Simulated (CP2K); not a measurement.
# InNH3 (SMILES [NH2][InH]): UPBE-D2/TZVP-MOLOPT-SCAN-GTH (core potential, ngrids 4), part 2 of 2

CP2K 2026.2. Earlier steps stand in the parts before.

## (3) The singlet cation

calc.inp

```
&GLOBAL
 PROJECT_NAME calc
 RUN_TYPE ENERGY
 PRINT_LEVEL MEDIUM
&END GLOBAL
&FORCE_EVAL
 METHOD QS
 &DFT
  BASIS_SET_FILE_NAME BASIS_MOLOPT_UZH
  POTENTIAL_FILE_NAME POTENTIAL_UZH
  CHARGE 1
  MULTIPLICITY 1
  # Quickstep
  &QS
   METHOD GAPW
   EPS_DEFAULT 1.0E-10
  &END QS
  &MGRID
   CUTOFF 320
   REL_CUTOFF 40
   NGRIDS 4
  &END MGRID
  &POISSON
   PERIODIC NONE
   POISSON_SOLVER MULTIPOLE
  &END POISSON
  &SCF
   SCF_GUESS ATOMIC
   EPS_SCF 5.0E-07
   MAX_SCF 30
   &OT ON
    MINIMIZER DIIS
    PRECONDITIONER FULL_SINGLE_INVERSE
   &END OT
   &OUTER_SCF
    EPS_SCF 5.0E-07
    MAX_SCF 5
   &END OUTER_SCF
  &END SCF
  &XC
   &XC_FUNCTIONAL PBE
   &END XC_FUNCTIONAL
   &VDW_POTENTIAL
    POTENTIAL_TYPE PAIR_POTENTIAL
    &PAIR_POTENTIAL
     TYPE DFTD2
     REFERENCE_FUNCTIONAL PBE
     R_CUTOFF 15
    &END PAIR_POTENTIAL
   &END VDW_POTENTIAL
  &END XC
  &PRINT
   &MOMENTS
    PERIODIC F
    REFERENCE COM
    MAX_MOMENT 1
   &END MOMENTS
   &MO_CUBES
    NLUMO 5
    NHOMO -1
    WRITE_CUBE F
   &END MO_CUBES
   &HIRSHFELD OFF
   &END HIRSHFELD
  &END PRINT
 &END DFT
 &SUBSYS
  &CELL
   ABC [angstrom] 8.7 10.8 8.5
   PERIODIC NONE
  &END CELL
  &COORD
   N     -0.299400    -0.736500     0.264700
   In     0.846600     0.946400     0.296000
   H     -0.846800    -0.960800    -0.554700
   H      0.017600    -1.585600     0.707600
   H      0.331900     2.262600    -0.755100
  &END COORD
  &TOPOLOGY
   &CENTER_COORDINATES
   &END CENTER_COORDINATES
  &END TOPOLOGY
  &KIND N
   BASIS_SET TZVP-MOLOPT-SCAN-GTH-q5
   POTENTIAL GTH-PBE-q5
  &END KIND
  &KIND In
   BASIS_SET TZVP-MOLOPT-SCAN-GTH-q13
   POTENTIAL GTH-PBE-q13
  &END KIND
  &KIND H
   BASIS_SET TZVP-MOLOPT-SCAN-GTH-q1
   POTENTIAL GTH-PBE-q1
  &END KIND
 &END SUBSYS
&END FORCE_EVAL
```

Run with:

```sh
OMP_NUM_THREADS=1 cp2k.psmp calc.inp > calc.out
```

Log:

```text
CP2K| version string:                                       CP2K version 2026.2
 CP2K| Input file name                                                  calc.inp

 GLOBAL| Basis set file name                                    BASIS_MOLOPT_UZH
 GLOBAL| Potential file name                                       POTENTIAL_UZH
 GLOBAL| Coordinate file name                                      __STD_INPUT__
 GLOBAL| Method name                                                        CP2K
 GLOBAL| Project name                                                       calc
 GLOBAL| Run type                                                         ENERGY
 GLOBAL| FFT library                                                       FFTW3
 GLOBAL| Diagonalization library                                       ScaLAPACK
 GLOBAL| Global print level                                               MEDIUM
 GLOBAL| Total number of message passing processes                             1
 GLOBAL| Number of threads for this process                                    1
 GLOBAL| CPU model name                                                  UNKNOWN

 CELL| Volume [angstrom^3]:                                           798.660000
 CELL| Vector a [angstrom]:       8.700     0.000     0.000   |a| =     8.700000
 CELL| Vector b [angstrom]:       0.000    10.800     0.000   |b| =    10.800000
 CELL| Vector c [angstrom]:       0.000     0.000     8.500   |c| =     8.500000
 CELL| Angle (b,c), alpha [degree]:                                    90.000000
 CELL| Angle (a,c), beta  [degree]:                                    90.000000
 CELL| Angle (a,b), gamma [degree]:                                    90.000000
 CELL| Numerically orthorhombic:                                             YES
 CELL| Periodicity                                                          NONE

 GENERATE|  Preliminary Number of Bonds generated:                             0
 GENERATE|  Achieved consistency in connectivity generation.

 PW_GRID| Information for grid number                                          1
 PW_GRID| Cutoff [a.u.]                                                     27.3
 PW_GRID| spherical cutoff:                                                   NO
 PW_GRID|   Bounds   1              0      49                Points:          50
 PW_GRID|   Bounds   2              0      49                Points:          50
 PW_GRID|   Bounds   3              0      49                Points:          50
 PW_GRID| Volume element (a.u.^3)  0.4312E-01     Volume (a.u.^3)      5389.6249
 PW_GRID| Grid span                                                    HALFSPACE

 DFT| Spin restricted Kohn-Sham (RKS) calculation                            RKS
 DFT| Multiplicity                                                             1
 DFT| Number of spin states                                                    1
 DFT| Charge                                                                   1
 DFT| Self-interaction correction (SIC)                                       NO
 DFT| Cutoffs: density                                              1.000000E-10
 DFT|          gradient                                             1.000000E-10
 DFT|          tau                                                  1.000000E-10
 DFT|          cutoff_smoothing_range                               0.000000E+00
 DFT| XC density smoothing                                                  NONE
 DFT| XC derivatives                                                          PW

 FUNCTIONAL| PBE:

 vdW POTENTIAL|                                                   Pair Potential
 vdW POTENTIAL|                   DFT-D2
 vdW POTENTIAL|                   Cutoff Radius [Bohr]:                    28.35
 vdW POTENTIAL|                   Scaling Factor:                         0.7500
 vdW POTENTIAL|                   Exp Prefactor for Damping:                20.0
 vdW PARAMETER|  Atom=N    C6[J*nm^6*mol^-1]=  1.2300         r(vdW)[A]=  1.3970
 vdW PARAMETER|  Atom=In   C6[J*nm^6*mol^-1]= 37.3200         r(vdW)[A]=  1.6720
 vdW PARAMETER|  Atom=H    C6[J*nm^6*mol^-1]=  0.1400         r(vdW)[A]=  1.0010

 QS| Method:                                                                GAPW
 QS| Density plane wave grid type                        NON-SPHERICAL FULLSPACE
 QS| Number of grid levels:                                                    4
 QS| Density cutoff [a.u.]:                                                160.0
 QS| Multi grid cutoff [a.u.]: 1) grid level                               160.0
 QS|                           2) grid level                                53.3
 QS|                           3) grid level                                17.8
 QS|                           4) grid level                                 5.9
 QS| Grid level progression factor:                                          3.0
 QS| Relative density cutoff [a.u.]:                                        20.0
 QS| Interaction thresholds: eps_pgf_orb:                                1.0E-05
 QS|                         eps_filter_matrix:                          0.0E+00
 QS|                         eps_core_charge:                            1.0E-12
 QS|                         eps_rho_gspace:                             1.0E-10
 QS|                         eps_rho_rspace:                             1.0E-10
 QS|                         eps_gvg_rspace:                             1.0E-05
 QS|                         eps_ppl:                                    1.0E-02
 QS|                         eps_ppnl:                                   1.0E-07
 QS| GAPW|      One center basis from orbital basis primitives
[... 189 lines left out ...]
  Step     Update method      Time    Convergence         Total energy    Change
[... 1 line left out ...]
  Decoupling Energy:                                               0.1021570895
[... 1 line left out ...]
  Decoupling Energy:                                               0.0956338198
[... 1 line left out ...]
  Decoupling Energy:                                               0.0941881604
[... 1 line left out ...]
  Decoupling Energy:                                               0.0923566374
[... 1 line left out ...]
  Decoupling Energy:                                               0.0923156075
[... 1 line left out ...]
  Decoupling Energy:                                               0.0923610809
[... 1 line left out ...]
  Decoupling Energy:                                               0.0924062080
[... 1 line left out ...]
  Decoupling Energy:                                               0.0922292201
[... 1 line left out ...]
  Decoupling Energy:                                               0.0922357547
[... 1 line left out ...]
  Decoupling Energy:                                               0.0922764353
[... 1 line left out ...]
  Decoupling Energy:                                               0.0922936560
[... 1 line left out ...]
  Decoupling Energy:                                               0.0923146199
[... 1 line left out ...]
  Decoupling Energy:                                               0.0923092545
[... 1 line left out ...]
  Decoupling Energy:                                               0.0922947028
[... 1 line left out ...]
  Decoupling Energy:                                               0.0922705603
[... 1 line left out ...]
  Decoupling Energy:                                               0.0922443753
[... 1 line left out ...]
  Decoupling Energy:                                               0.0922502628
[... 1 line left out ...]
  Decoupling Energy:                                               0.0922234555
[... 1 line left out ...]
  Decoupling Energy:                                               0.0922316207
[... 1 line left out ...]
  Decoupling Energy:                                               0.0922083740
[... 1 line left out ...]
  Decoupling Energy:                                               0.0922110734
[... 1 line left out ...]
  Decoupling Energy:                                               0.0922083394
[... 1 line left out ...]
  Decoupling Energy:                                               0.0922082277
[... 1 line left out ...]
  Decoupling Energy:                                               0.0922081239
[... 1 line left out ...]
  Decoupling Energy:                                               0.0922076131
[... 1 line left out ...]
  Decoupling Energy:                                               0.0922076826
[... 1 line left out ...]
  Decoupling Energy:                                               0.0922077891
[... 1 line left out ...]
  Decoupling Energy:                                               0.0922078147
[... 1 line left out ...]
  Decoupling Energy:                                               0.0922076897
[... 1 line left out ...]
  Decoupling Energy:                                               0.0922075843
[... 13 lines left out ...]
  Core Hamiltonian energy:                                     36.52667186251496
  Hartree energy:                                              31.03830142375409
  Exchange-correlation energy:                                -10.60654768687787
  Dispersion energy:                                           -0.00209077387157
[... 4 lines left out ...]
  Total energy:                                               -67.67386099961131
[... 1 line left out ...]
  outer SCF iter =    1 RMS gradient =   0.34E-05 energy =        -67.6738609996
[... 7 lines left out ...]
                                         H + eS - 2*(Sc)(c^T*H*c+const)(Sc)^T
  Precond_solver : DEFAULT
  stepsize       :    0.08000000                  energy_gap     :    0.08000000
  eps_taylor     :   0.10000E-15                  max_taylor     :             4
  ----------------------------------- OT ---------------------------------------

  Step     Update method      Time    Convergence         Total energy    Change
  ------------------------------------------------------------------------------
  Decoupling Energy:                                               0.0922075579
     1 OT DIIS     0.80E-01    1.6     0.00000490       -67.6738610017 -2.13E-09
  Decoupling Energy:                                               0.0922075287
     2 OT DIIS     0.80E-01    0.8     0.00000360       -67.6738610028 -1.05E-09
  Decoupling Energy:                                               0.0922075651
     3 OT DIIS     0.80E-01    0.8     0.00000350       -67.6738610033 -5.05E-10
  Decoupling Energy:                                               0.0922075348
     4 OT DIIS     0.80E-01    0.8     0.00000103       -67.6738610038 -5.25E-10
  Decoupling Energy:                                               0.0922075173
     5 OT DIIS     0.80E-01    0.8     0.00000062       -67.6738610039 -5.85E-11
  Decoupling Energy:                                               0.0922075201
     6 OT DIIS     0.80E-01    0.8     0.00000042       -67.6738610039 -1.17E-11

  *** SCF run converged in     6 steps ***

  Electronic density on regular grids:        -19.8863705051        0.1136294949
  Core density on regular grids:               12.9999999987       -8.0000000013
  Hard and soft densities (Lebedev):          -21.2293241796      -21.1156945520
  Total Rho_soft + Rho1_hard - Rho1_soft      -20.0000001327
  Total charge density (r-space):              -7.0000001341
  Total Rho_soft + Rho0_soft (g-space):         0.9999998393

  Overlap energy of the core charge distribution:               0.00000023004161
  Self energy of the core charge distribution:               -119.02868067689309
  Core Hamiltonian energy:                                     36.52668459824273
  Hartree energy:                                              31.03828920337256
  Exchange-correlation energy:                                -10.60654838955295
  Dispersion energy:                                           -0.00209077387157

  GAPW| Exc from hard and soft atomic rho1:                    -0.09145957624187
  GAPW| local Eh = 1 center integrals:                         -5.51005561899083

  Total energy:                                               -67.67386100389341

  outer SCF iter =    2 RMS gradient =   0.42E-06 energy =        -67.6738610039
  outer SCF loop converged in   2 iterations or   36 steps

 !-----------------------------------------------------------------------------!
                     Mulliken Population Analysis

 #  Atom  Element  Kind  Atomic population                           Net charge
       1     N        1          5.475000                             -0.475000
       2     In       2         11.953957                              1.046043
       3     H        3          0.815422                              0.184578
       4     H        3          0.823369                              0.176631
       5     H        3          0.932252                              0.067748
 # Total charge                             20.000000                  1.000000

 !-----------------------------------------------------------------------------!

 ELECTRIC/MAGNETIC MOMENTS
  Reference Point [Bohr]              9.54640321     10.97032447      8.60776451
  Charges
    Electronic=    -20.00000000    Core=    21.00000000    Total=     1.00000000
  Dipoles are based on the traditional operator.
  Dipole moment [Debye]
    X=  0.8201606E+00 Y= -0.5084049E+00 Z=  0.2684798E+00  Total=      1.0016089

  Eigenvalues of the occupied subspace spin            1
 ---------------------------------------------
      -0.99737528     -0.97038348     -0.96789529     -0.96670161
      -0.96186345     -0.93317223     -0.63385430     -0.61661905
      -0.51616908     -0.43259546
 Fermi Energy [eV] :  -11.771521

  Using OT eigensolver for additional unoccupied orbitals spin            1
  Lowest Eigenvalues of the unoccupied subspace spin            1
 -----------------------------------------------------
 OT| Eigensolver reached convergence in 75 iterations
      -0.39199716     -0.28479987     -0.20059114     -0.16786607
      -0.10505504

 HOMO - LUMO gap [eV] :    1.104736

 ENERGY| Total FORCE_EVAL ( QS ) energy [hartree]            -67.673861003893407

 MEMORY| Estimated peak process memory [MiB]                                 578

 -------------------------------------------------------------------------------
 ----                             MULTIGRID INFO                            ----
 -------------------------------------------------------------------------------
 count for grid        1:          24266          cutoff [a.u.]          160.00
 count for grid        2:          15048          cutoff [a.u.]           53.33
 count for grid        3:          10638          cutoff [a.u.]           17.78
 count for grid        4:           3693          cutoff [a.u.]            5.93
 total gridlevel count  :          53645

 -------------------------------------------------------------------------------
 -                                                                             -
 -                                T I M I N G                                  -
 -                                                                             -
 -------------------------------------------------------------------------------
 SUBROUTINE                       CALLS  ASD         SELF TIME        TOTAL TIME
                                MAXIMUM       AVERAGE  MAXIMUM  AVERAGE  MAXIMUM
 CP2K                                 1  1.0    0.015    0.015   29.859   29.859
 qs_energies                          1  2.0    0.000    0.000   29.544   29.544
 scf_env_do_scf                       1  3.0    0.000    0.000   28.987   28.987
 scf_env_do_scf_inner_loop           36  4.0    0.003    0.003   27.476   27.476
 qs_ks_update_qs_env                 38  5.0    0.000    0.000   25.507   25.507
 rebuild_ks_matrix                   36  6.0    0.000    0.000   25.506   25.506
 qs_ks_build_kohn_sham_matrix        36  7.0    0.005    0.005   25.506   25.506
 qs_vxc_create                       36  8.0    0.001    0.001   18.940   18.940
 xc_vxc_pw_create                    36  9.0    0.192    0.192   18.939   18.939
 fft_wrap_pw1pw2                    654 10.3    0.011    0.011   14.311   14.311
 fft_wrap_pw1pw2_160                435 11.7    0.099    0.099   13.845   13.845
 xc_rho_set_and_dset_create          36 10.0    0.132    0.132   13.052   13.052
 xc_functional_eval                 324 10.1    0.001    0.001   10.155   10.155
 pbe_lda_eval                       324 11.1   10.154   10.154   10.154   10.154
 fft3d_s                            655 12.3    8.535    8.535    8.544    8.544
 -------------------------------------------------------------------------------

 -------------------------------------------------------------------------------
```

Run time: 30 s. Hardware: 1 thread of Arm Neoverse V1, shared host; peak memory 0.56 GiB.

## (4) Summary of results

What follows sums up all 2 parts.

At UPBE-D2/TZVP-MOLOPT-SCAN-GTH (core potential, ngrids 4):

| quantity | value |
| --- | --- |
| doublet InNH3: total energy | -67.95244 Eh |
| doublet InNH3: dipole moment | 0.90 D |
| doublet InNH3: HOMO energy (highest over α and β) | -4.45 eV |
| doublet InNH3: LUMO energy (lowest over α and β) | -3.34 eV |
| doublet InNH3: dispersion energy | -5.49 kJ/mol |
| doublet InNH3: ⟨S²⟩ | 0.753 |
| singlet cation: total energy | -67.67386 Eh |
| singlet cation: HOMO energy | -11.77 eV |
| singlet cation: LUMO energy | -10.67 eV |
| singlet cation: HOMO–LUMO gap | 1.10 eV |
| singlet cation: dispersion energy | -5.49 kJ/mol |
| vertical ionisation energy (to the singlet cation) | 7.581 eV |

What this shows: The vertical ionisation energy comes to 7.58 eV (731 kJ/mol). Only the singlet of the ionised species was computed; a triplet could lie lower.
